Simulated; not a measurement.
# BAs5: a trial structure relaxed, part 3 of 3

Where does this trial cell of BAs5 go when cell and atoms are let free?

DFT PBE, scalar-relativistic, plane waves, PAW. The steps go on from the part before.

**5. Relaxation repeated from the relaxed cell**

Input file input.yaml:

```yaml
crystal:
  lattice:
    - [5.2515712486, 2.7e-09, 0.0]
    - [-2.6257856266, 4.5479941098, 0.0]
    - [0.0, 0.0, 5.1256002278]
  atoms:
    - { symbol: B, position: [0.0, 0.0, 0.0] }
    - { symbol: As, position: [0.5, 0.0, 0.5] }
    - { symbol: As, position: [0.5, 0.5, 0.5] }
    - { symbol: As, position: [0.0, 0.5, 0.5] }
    - { symbol: As, position: [0.3333333333, 0.6666666667, 0.0] }
    - { symbol: As, position: [0.6666666667, 0.3333333333, 0.0] }
basis:
  ecutwfc: 420
kpoints:
  mp_grid: { grid: [12, 12, 8] }
hamiltonian:
  xc: pbe
scf:
  occupations: { method: gaussian, width: 0.1 }
output:
  forces: true
  stress: true
  eigenvalues: true
relax:
  adjacent_minimum: "off"
  f_tol: 0.01
  max_steps: 80
  cell: { stress_tol: 0.05 }
```

The run is started by

```sh
dft run input.yaml --threads 1 --pin off --max-ram 2048MiB --backend cpu --events-out ev --progress --plain --runs-dir out
```

Output, shortened:

```text
Warning: RAYON_NUM_THREADS=1 ignored (pool sized by the plan → 1); use --threads N
[...]
Pseudopotentials: kind: paw
Pseudopotential: B, paw, valence charge 3, recommended cutoff 420 eV (normal), B.paw
Pseudopotential: As, paw, valence charge 15, recommended cutoff 420 eV (normal), As.paw
Functional definition: PBE
[...]
Crystal: 6 atoms, lattice volume = 122.420 Å³
[...]
  cell:  # Å, volume = 122.4204 Å³
    - [5.251571248645286, 2.6779056544201134e-9, 0.0]
    - [-2.6257856266417767, 4.547994109771829, 0.0]
    - [0.0, 0.0, 5.1256002278]
  atoms:
    - { symbol: B, position: [0.0, 0.0, 0.0] }
    - { symbol: As, position: [0.5, 0.0, 0.5] }
    - { symbol: As, position: [0.5, 0.5, 0.5] }
    - { symbol: As, position: [0.0, 0.5, 0.5] }
    - { symbol: As, position: [0.3333333333333333, 0.6666666666666667, 0.0] }
    - { symbol: As, position: [0.6666666666666669, 0.3333333333333333, 0.0] }
```

It took 35 s on 1 thread of Intel Xeon Platinum 8488C (Sapphire Rapids), shared host; peak memory 0.71 GiB.

The steps of the relaxation:

```
step  E - E(step 1) (eV/cell)  largest force component (eV/Å)  pressure (GPa)  volume (Å³)
   1                   0.0000                          0.0000            0.01       122.42
   2                   0.0000                          0.0000            0.01       122.42
```

Step 1 is the start. Step 2 repeats the geometry before it on a plane-wave basis chosen anew for that cell, so its energy need not be comparable with the rows above.

|  | before | after | change |
| --- | --- | --- | --- |
| a (Å) | 5.252 | 5.252 | 0.0 % |
| b (Å) | 5.252 | 5.252 | 0.0 % |
| c (Å) | 5.126 | 5.126 | 0.0 % |
| volume (Å³/atom) | 20.40 | 20.40 | 0.0 % |
| shortest distance (Å) | 2.626 | 2.626 | 0.0 % |
| space group (0.01 Å) | P6/mmm | P6/mmm | same |

The run keeps the 24 symmetry operations of the start, so it could not have lowered the symmetry.

**6. A further run, with the input changed**

input.yaml, as its differences from that of step 5:

```diff
@@ -13,3 +13,3 @@
 basis:
-  ecutwfc: 420
+  ecutwfc: 30
 kpoints:
@@ -20,6 +20,7 @@
   occupations: { method: gaussian, width: 0.1 }
+  max_iter: 80
 output:
   forces: true
+  eigenvalues: true
   stress: true
-  eigenvalues: true
 relax:
```

The run is started by

```sh
dft run input.yaml --threads 1 --pin off --max-ram 2048MiB --backend cpu --events-out ev --progress --plain --runs-dir out
```

Output:

```text
Warning: basis.ecutwfc = 30 eV is below the records' recommended 420 eV, and the density's cutoff is lower with it unless basis.ecutrho_ratio is high enough to keep the records' density cutoff: compare with a run at a higher cutoff
Warning: RAYON_NUM_THREADS=1 ignored (pool sized by the plan → 1); use --threads N
The last accepted step is kept in <dir> (removed where the run ends without a failure and the disk answers)
[... 9 set-up lines as earlier in the session ...]
Crystal: 6 atoms, lattice volume = 122.420 Å³
Basis set: ecut = 30 eV, 47 PW (Γ), exchange–correlation on 20×20×20 points (8 copies of the dense FFT grid, shifted against one another)
Bands: 40, of which v1, the nominal top of the filled ones, is band 39 counted from 1 (38 counted from 0)
[... 1 set-up line as earlier in the session ...]
Space group: P6/mmm (ITA 191), of the structure as read, at distance tolerance 5.0e-5 Å
k-points: 95 of 1152
[... 8 set-up lines as earlier in the session ...]
SCF iter   1: F=—  HF=-21945.571307 eV  |F-HF|=—  |Δ(HF+E_count)|=         —  Δρ=1.98e0  dr2=4.71e3  ethr=1.77e-3  ⟨swp⟩=1.0  Hψ=4349  notcnv=0
preconditioner: auto → LDOS  [metal: Δε(μ)=0.014 eV  Ē_g=11.503 eV  σ=0.100 eV  W_gap=0.08  n_scr=28 (ndim 8)  ℏωp=29.6 eV  f_vac=0.337  D(μ)=2.12/eV (n_scr^D=8)  β→1.0]
SCF iter   2: F=—  HF=-16552.438083 eV  |F-HF|=—  |Δ(HF+E_count)|=    5.39e3  Δρ=3.01e-1  dr2=3.64e2  ethr=1.77e-3  ⟨swp⟩=1.0  Hψ=4426  notcnv=0
SCF iter   3: F=—  HF=-16314.228309 eV  |F-HF|=—  |Δ(HF+E_count)|=    2.38e2  Δρ=7.41e-2  dr2=2.21e1  ethr=1.77e-3  ⟨swp⟩=1.0  Hψ=4384  notcnv=0
SCF iter   4: F=—  HF=-16299.616813 eV  |F-HF|=—  |Δ(HF+E_count)|=    1.46e1  Δρ=1.83e-2  dr2=1.08e0  ethr=1.77e-3  ⟨swp⟩=1.0  Hψ=4349  notcnv=0
SCF iter   5: F=—  HF=-16298.989133 eV  |F-HF|=—  |Δ(HF+E_count)|=   6.28e-1  Δρ=1.44e-3  dr2=6.63e-3  ethr=1.39e-3  ⟨swp⟩=1.0  Hψ=4348  notcnv=0
SCF iter   6: F=—  HF=-16298.985562 eV  |F-HF|=—  |Δ(HF+E_count)|=   3.57e-3  Δρ=1.14e-4  dr2=1.87e-5  ethr=8.50e-6  ⟨swp⟩=1.4  Hψ=4354  notcnv=0
SCF iter   7: F=—  HF=-16298.883829 eV  |F-HF|=—  |Δ(HF+E_count)|=   1.02e-1  Δρ=2.98e-4  dr2=2.06e-4  ethr=2.40e-8  ⟨swp⟩=3.2  Hψ=8705  notcnv=0
SCF iter   8: F=—  HF=-16298.883788 eV  |F-HF|=—  |Δ(HF+E_count)|=   4.09e-5  Δρ=2.08e-4  dr2=1.03e-4  ethr=2.40e-8  ⟨swp⟩=2.0  Hψ=4096  notcnv=0
SCF iter   9: F=—  HF=-16298.883749 eV  |F-HF|=—  |Δ(HF+E_count)|=   3.92e-5  Δρ=1.19e-5  dr2=3.66e-7  ethr=2.40e-8  ⟨swp⟩=2.2  Hψ=5280  notcnv=0
SCF iter  10: F=-16298.883749 eV  HF=-16298.883749 eV  |F-HF|=1.88e-9  |Δ(HF+E_count)|=   3.07e-7  Δρ=9.12e-7  dr2=2.38e-9  ethr=1.28e-10  ⟨swp⟩=4.3  Hψ=11522  notcnv=0
the bands leave out some 4.876e-1 electrons a cell, over the threshold 1e-3 (by scf.eigensolver.empty_state_threshold): the first level above them, at 47.2945 eV, would hold 2.000e0 of 2 at k-index 94, k = (0.3333, 0.3333, -0.5000) — increase scf.n_extra_bands (the smallest k-point's basis holds no whole level more: raise basis.ecutwfc first)
scf.n_extra_bands, left out: 40 bands are too few, as the levels above may hold too much charge (the free energy left out is about 5.3e0 eV a cell). No more were added
SCF 1 converged in 10 iterations: F = -16298.883749 eV  dr2 = 2.38e-9
relax step   1: F+E_penalty+E_count = -16298.88374877 eV  Δ(F+E_penalty+E_count) = +0.000e0 eV  max|allowed force component| = 2.313e-17 eV/Å  Δτ_max = 0.0000 Å  P = -3344.180 GPa  Ω = 122.420 Å³  (10 SCF iters, dr2 threshold 1.00e-7 eV, accepted)
[... 19 lines left out ...]
relax step   2: F+E_penalty+E_count = -16712.00413236 eV  Δ(F+E_penalty+E_count) = -4.131e2 eV  max|allowed force component| = 1.696e-17 eV/Å  Δτ_max = 0.0000 Å  P = -4545.611 GPa  Ω = 105.423 Å³  (12 SCF iters, dr2 threshold 6.00e-7 eV, accepted)
[... 20 lines left out ...]
relax step   3: F+E_penalty+E_count = -17226.82508046 eV  Δ(F+E_penalty+E_count) = -5.148e2 eV  max|allowed force component| = 3.392e-17 eV/Å  Δτ_max = 0.0000 Å  P = -6341.380 GPa  Ω = 90.064 Å³  (15 SCF iters, dr2 threshold 6.00e-7 eV, accepted)
[... 20 lines left out ...]
relax step   4: F+E_penalty+E_count = -17875.40981825 eV  Δ(F+E_penalty+E_count) = -6.486e2 eV  max|allowed force component| = 6.476e-17 eV/Å  Δτ_max = 0.0000 Å  P = -8900.266 GPa  Ω = 76.265 Å³  (14 SCF iters, dr2 threshold 6.00e-7 eV, accepted)
[... 16 lines left out ...]
relax step   5: F+E_penalty+E_count = -18677.93943783 eV  Δ(F+E_penalty+E_count) = -8.025e2 eV  max|allowed force component| = 3.485e-16 eV/Å  Δτ_max = 0.0000 Å  P = -12156.854 GPa  Ω = 63.964 Å³  (11 SCF iters, dr2 threshold 6.00e-7 eV, accepted)
[... 14 lines left out ...]
relax step   6: F+E_penalty+E_count = -19615.73047594 eV  Δ(F+E_penalty+E_count) = -9.378e2 eV  max|allowed force component| = 5.674e-16 eV/Å  Δτ_max = 0.0000 Å  P = -15487.047 GPa  Ω = 53.097 Å³  (10 SCF iters, dr2 threshold 6.00e-7 eV, accepted)
Crystal: 6 atoms, lattice volume = 43.586 Å³
SCF iter   1: F=—  HF=-20616.281580 eV  |F-HF|=—  |Δ(HF+E_count)|=         —  Δρ=1.55e-1  dr2=3.00e0  ethr=3.10e-3  ⟨swp⟩=1.0  Hψ=4349  notcnv=0
preconditioner: auto → Kerker (q_TF=auto, 3.006 Å⁻¹)  [metal: Δε(μ)=0.052 eV  Ē_g=6.447 eV  σ=0.100 eV  W_gap=0.27  n_scr=20 (ndim 8)  ℏωp=13.2 eV  f_vac=0.000  D(μ)=1.20/eV (n_scr^D=8)]
SCF iter   2: F=—  HF=-20609.670580 eV  |F-HF|=—  |Δ(HF+E_count)|=    6.61e0  Δρ=9.33e-2  dr2=1.27e0  ethr=3.10e-3  ⟨swp⟩=1.0  Hψ=4348  notcnv=0
SCF iter   3: F=—  HF=-20606.909024 eV  |F-HF|=—  |Δ(HF+E_count)|=    2.76e0  Δρ=1.67e-2  dr2=1.40e-1  ethr=1.63e-3  ⟨swp⟩=1.2  Hψ=3961  notcnv=0
SCF iter   4: F=—  HF=-20606.817490 eV  |F-HF|=—  |Δ(HF+E_count)|=   9.15e-2  Δρ=5.22e-3  dr2=2.70e-2  ethr=1.80e-4  ⟨swp⟩=1.9  Hψ=4994  notcnv=0
SCF iter   5: F=—  HF=-20606.800101 eV  |F-HF|=—  |Δ(HF+E_count)|=   1.74e-2  Δρ=2.88e-3  dr2=5.97e-3  ethr=3.46e-5  ⟨swp⟩=2.0  Hψ=4927  notcnv=0
SCF iter   6: F=—  HF=-20606.795301 eV  |F-HF|=—  |Δ(HF+E_count)|=   4.80e-3  Δρ=6.14e-4  dr2=1.67e-4  ethr=7.65e-6  ⟨swp⟩=2.2  Hψ=5095  notcnv=0
SCF iter   7: F=—  HF=-20606.795107 eV  |F-HF|=—  |Δ(HF+E_count)|=   1.94e-4  Δρ=1.64e-4  dr2=2.44e-5  ethr=2.14e-7  ⟨swp⟩=2.7  Hψ=6386  notcnv=0
SCF iter   8: F=—  HF=-20606.795093 eV  |F-HF|=—  |Δ(HF+E_count)|=   1.47e-5  Δρ=5.82e-5  dr2=2.83e-6  ethr=3.13e-8  ⟨swp⟩=2.5  Hψ=5036  notcnv=0
SCF iter   9: F=-20606.795091 eV  HF=-20606.795091 eV  |F-HF|=1.55e-7  |Δ(HF+E_count)|=   1.89e-6  Δρ=1.78e-5  dr2=1.86e-7  ethr=7.69e-10  ⟨swp⟩=5.3  Hψ=13007  notcnv=0
Mixer restart at iter 9: flushing history
SCF iter  10: F=—  HF=-20606.795999 eV  |F-HF|=—  |Δ(HF+E_count)|=   9.08e-4  Δρ=2.50e-4  dr2=3.94e-5  ethr=2.38e-10  ⟨swp⟩=1.0  Hψ=4349  notcnv=0
SCF iter  11: F=—  HF=-20606.795984 eV  |F-HF|=—  |Δ(HF+E_count)|=   1.50e-5  Δρ=9.95e-5  dr2=8.10e-6  ethr=2.38e-10  ⟨swp⟩=1.0  Hψ=4372  notcnv=0
SCF iter  12: F=—  HF=-20606.795979 eV  |F-HF|=—  |Δ(HF+E_count)|=   4.39e-6  Δρ=3.29e-5  dr2=8.53e-7  ethr=2.38e-10  ⟨swp⟩=3.4  Hψ=7972  notcnv=0
SCF iter  13: F=-20606.795979 eV  HF=-20606.795979 eV  |F-HF|=1.18e-7  |Δ(HF+E_count)|=   5.54e-7  Δρ=1.27e-5  dr2=1.34e-7  ethr=2.38e-10  ⟨swp⟩=4.5  Hψ=11107  notcnv=0
the highest band holds 2.000e0 of 2 at k-index 66, k = (0.1667, 0.2500, 0.1250), over the threshold 1e-3 (by scf.eigensolver.empty_state_threshold) — increase scf.n_extra_bands (the smallest k-point's basis holds no whole level more: raise basis.ecutwfc first)
Step failed. What follows is not a result of the run: it is the report of the last solve that finished, which converged after 10 SCF iterations.
Free energy (F): -19615.730476 eV
Harris-Foulkes:  -19615.730476 eV  (|F-HF|=4.56e-8)
Internal energy: -19615.722843 eV  (E = F + TS)
E sigma→0 (E₀):  -19615.726659 eV
Entropy (-TS):   -0.007633 eV (-1.272 meV/atom)
Fermi energy:    61.190839 eV
--- Per-component energies (eV) ---
  E_band       = -351.625846
  E_kinetic    = 2126.843693
  E_local      = -718.056553  (includes V_loc(G=0)·N_el)
  E_nonlocal   = -995.696406
  E_hartree    = 372.940778
  E_xc         = -1111.789460
  E_vxc        = -1314.771860  (∫ρ·V_xc dr)
  E_paw        = -9109.148177  (= ΣΔE_a)
  E_vpaw       = -184.631571  (= ΣTr[D̂ρ^β])
  E_aug_tail   = -11.193442  (compensation charges beyond the density's cutoff)
  E_ewald      = -10169.623276
  E_smearing   = -0.007633  (= −TS)
  E_closure    = 0.000000  (closes the sum)
  Σ components = -19615.730476   (vs F -19615.730476, Δ=0.00e0)
--- Forces (eV/Å), atoms counted from 1 ---
  atom   1  B      0.00000000     0.00000000     0.00000000
  atom   2  As     0.00000000     0.00000000     0.00000000
  atom   3  As     0.00000000     0.00000000     0.00000000
  atom   4  As     0.00000000     0.00000000     0.00000000
  atom   5  As    -0.00000000     0.00000000     0.00000000
  atom   6  As     0.00000000    -0.00000000     0.00000000
  max |Σ_I F_I| component: 1.48e-16 eV/Å
--- Stress (GPa, compression-positive) ---
   -15640.052057       0.000000       0.000000
        0.000000  -15640.052057       0.000000
        0.000000       0.000000  -15181.036612
  P = ⅓ Tr σ = -15487.0469 GPa (-154870.469 kbar)
--- Band table (eV; the first three rows and the last of 95) ---
  k-point 0: bands = ["-81.8821", "-74.6065", "-74.6065", "-59.7733", "-59.7733", "-57.5108", "-57.5108", "-57.0749", "-41.0256", "-32.9288", "-27.7962", "-26.1652", "-21.1665", "-21.1665", "-17.4108", "-16.8924", "-16.8924", "-11.4179", "-5.5974", "-5.5974", "-5.4263", "-1.1170", "-1.1170", "4.6752", "5.3075", "5.3075", "16.5954", "18.8405", "18.8405", "28.9075", "29.4395", "35.8531", "35.8531", "48.0367", "49.0343", "49.0343", "53.3889", "53.3889", "54.2436", "64.0784"]
[... 3 lines left out ...]
End of that report.
this run last wrote the structure of step 6 to <dir>
Error: refused after 13 iterations: one_centre_occupation = 2.16e0 (threshold 2.00e0); read on the As atom at site 2 (counted from 0), in its partial waves of l = 0. The loop had accepted its state. The figure is how many electrons the atom's PAW partial-wave expansion lays in one spin orbital inside its sphere. Of a state that the partial waves describe, at an atom whose sphere does not reach far into another's, it is at most what a level can hold: about one, and more with the corrected tetrahedra; the threshold leaves room over one. Most likely the run has filled a ghost state, a level that the dataset's projectors bind and the atom lacks (a dataset that is sound under one functional can have one under another), or spheres, of atoms or of an atom and its images, overlap so deeply that the expansion counts electrons twice. The SCF's residuals do not see that, and the energy, the forces and the levels can be wrong by many eV: no result is given. To try: another dataset for the element (`hamiltonian.pseudopotentials`: `source: dft` if the run read another table, another `kind`, or another file under `paw`); where atoms stand so close that spheres overlap deeply, one of a smaller sphere or a norm-conserving one, and a check of the cell and the positions; where they do not, in a run that starts from atoms and not from what this one saved, a damped mixing, which may end on a state that leaves the ghost empty: `scf.mixing.preconditioner: none` with `scf.mixing.beta` at its default or smaller; at another step of the mixing, smaller or larger, or under a restart policy an SCF can converge to a state of higher free energy: the input reference at `scf.mixing.restart` says how to compare two converged runs, both of this deck on this dataset (the refused run is not one); this check reads filled levels alone, so hold a damped run's empty levels and gap against another dataset's. If no spheres overlap deeply and the dataset is of this program's library, report it, with the deck
```

Run time: 12 s. Hardware: 1 thread of Intel Xeon Platinum 8488C (Sapphire Rapids), shared host; peak memory 0.35 GiB.

**7. Diagnosis**

The SCF settled after 13 cycles, but the program rejected the state: the PAW expansion on As puts 2.16 electrons into one spin orbital, where Pauli's rule allows one and the program refuses over 2. Such a state lies outside what the potentials can describe, so there is no result.

In the input, basis.ecutwfc is 30. The basis cutoff is far too low: the plane waves can't represent the orbitals near the cores. The potentials' recommended cutoff is 420 eV.

The cure: set basis.ecutwfc to 420.

**8. What came out**

This closing draws on all 3 parts. Changes of volume or cell count from the first structure of part 1.

| quantity | value |
| --- | --- |
| symmetry at the end (tolerance 0.05 Å) | space group P6/mmm (No. 191) |
| conventional cell | a = 5.252 Å, b = 5.252 Å, c = 5.126 Å, α = 90.00°, β = 90.00°, γ = 120.00° |
| volume | 20.40 Å³/atom |
| energy over the elements | +1.12 eV/atom |
| gap on the mesh | none (metal) |

What this shows: The space group P6/mmm (No. 191) is kept, and the volume per atom shrinks by 7.8 % from the first guess. With a positive formation energy it can't be a ground state. No finished test with a distortion of lower symmetry is shown, so the end may be a saddle point.
